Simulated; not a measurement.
**Zr2WO3: a trial structure relaxed**

Aim: relax Zr2WO3 from this start, LaAl3Pd2 type (P6/mmm, No. 191), and see where it ends.

Program: an electronic-structure code. Level of theory: DFT PBE, scalar-relativistic, plane waves, PAW. These are calculated values, not measurements.

2 further runs of the same task are left out: 2 set aside as unsound or not needed.

## Step 1: Starting point

The structure is hexagonal, space group P6/mmm (No. 191). Conventional cell: a = 4.750 Å, b = 4.750 Å, c = 3.645 Å, α = 90.00°, β = 90.00°, γ = 120.00°. Zr (site symmetry -6m2) has 6 O at 2.28 Å as nearest neighbours. W (site symmetry 6/mmm) is surrounded by 6 Zr at 2.74 Å and 12 O at 2.99 Å. O (site symmetry mmm) is surrounded by 4 Zr at 2.28 Å and 4 W at 2.99 Å.

Structure file:

```xyz
6
Lattice="4.7495 0.0000 0.0000 -2.3748 4.1132 0.0000 0.0000 0.0000 3.6445" Properties=species:S:1:pos:R:3 pbc="T T T"
Zr    0.0000    2.7421    0.0000
Zr    2.3748    1.3711    0.0000
W     0.0000    0.0000    0.0000
O     2.3748    0.0000    1.8223
O     1.1874    2.0566    1.8223
O    -1.1874    2.0566    1.8223
```

This is candidate A: LaAl3Pd2 type (P6/mmm, No. 191).

## Step 2: A first look at the start (candidate A)

input.yaml reads:

```yaml
crystal:
  lattice:
    - [4.7495106796, 0.0, 0.0]
    - [-2.3747553398, 4.1131969041, 0.0]
    - [0.0, 0.0, 3.6445303435]
  atoms:
    - { symbol: Zr, position: [0.3333333333, 0.6666666667, 0.0] }
    - { symbol: Zr, position: [0.6666666667, 0.3333333333, 0.0] }
    - { symbol: W, position: [0.0, 0.0, 0.0] }
    - { symbol: O, position: [0.5, 0.0, 0.5] }
    - { symbol: O, position: [0.5, 0.5, 0.5] }
    - { symbol: O, position: [0.0, 0.5, 0.5] }
basis:
  ecutwfc: 420
kpoints:
  mp_grid: { grid: [6, 6, 6] }
hamiltonian:
  xc: pbe
scf:
  occupations: { method: gaussian, width: 0.1 }
  lower_state_search: "off"
output:
  forces: true
  stress: true
  eigenvalues: true
```

On the command line:

```sh
> dft run input.yaml --threads 1 --pin off --max-ram 2560MiB --backend cpu --events-out ev --progress --plain --runs-dir out
```

Log (excerpt; [...] marks lines left out):

```text
Warning: RAYON_NUM_THREADS=1 ignored (pool sized by the plan → 1); use --threads N
[...]
Pseudopotentials: kind: paw
Pseudopotential: Zr, paw, valence charge 12, recommended cutoff 420 eV (normal), Zr.paw
Pseudopotential: W, paw, valence charge 14, recommended cutoff 420 eV (normal), W.paw
Pseudopotential: O, paw, valence charge 6, recommended cutoff 420 eV (normal), O.paw
Functional definition: PBE
[...]
Crystal: 6 atoms, lattice volume = 71.198 Å³
Basis set: ecut = 420 eV, 1339 PW (Γ), exchange–correlation on 64×64×50 points (8 copies of the dense FFT grid, shifted against one another)
Bands: 34, of which v1, the nominal top of the filled ones, is band 28 counted from 1 (27 counted from 0)
Symmetry: 24 space group operations
[...]
SCF converged after 7 iterations
Free energy (F): -20450.771832 eV
[...]
E sigma→0 (E₀):  -20450.756499 eV
Entropy (-TS):   -0.030666 eV (-5.111 meV/atom)
Fermi energy:    16.905424 eV
[...]
--- Forces (eV/Å), atoms counted from 1 ---
  atom   1  Zr     0.00000000    -0.00000000     0.00000000
  atom   2  Zr     0.00000000     0.00000000     0.00000000
  atom   3  W      0.00000000    -0.00000000     0.00000000
  atom   4  O      0.00000000     0.00000000     0.00000000
  atom   5  O      0.00000000     0.00000000     0.00000000
  atom   6  O     -0.00000000    -0.00000000     0.00000000
[...]
--- Stress (GPa, compression-positive) ---
       57.383686       0.000000       0.000000
        0.000000      57.383686       0.000000
        0.000000       0.000000     -51.455189
  P = ⅓ Tr σ = 21.1041 GPa (211.041 kbar)
--- Band table (eV; the first three rows and the last of 28) ---
[...]
```

It took 4.3 s on 1 thread of Arm Neoverse V1, shared host; peak memory 0.36 GiB.

The probe gives pressure 21.1 GPa, largest force 0.00 eV/Å, gap on this mesh none (metal). With stress or forces this large, a rough relaxation on a coarse mesh goes ahead of the careful one.

[end of part 1 of 3]
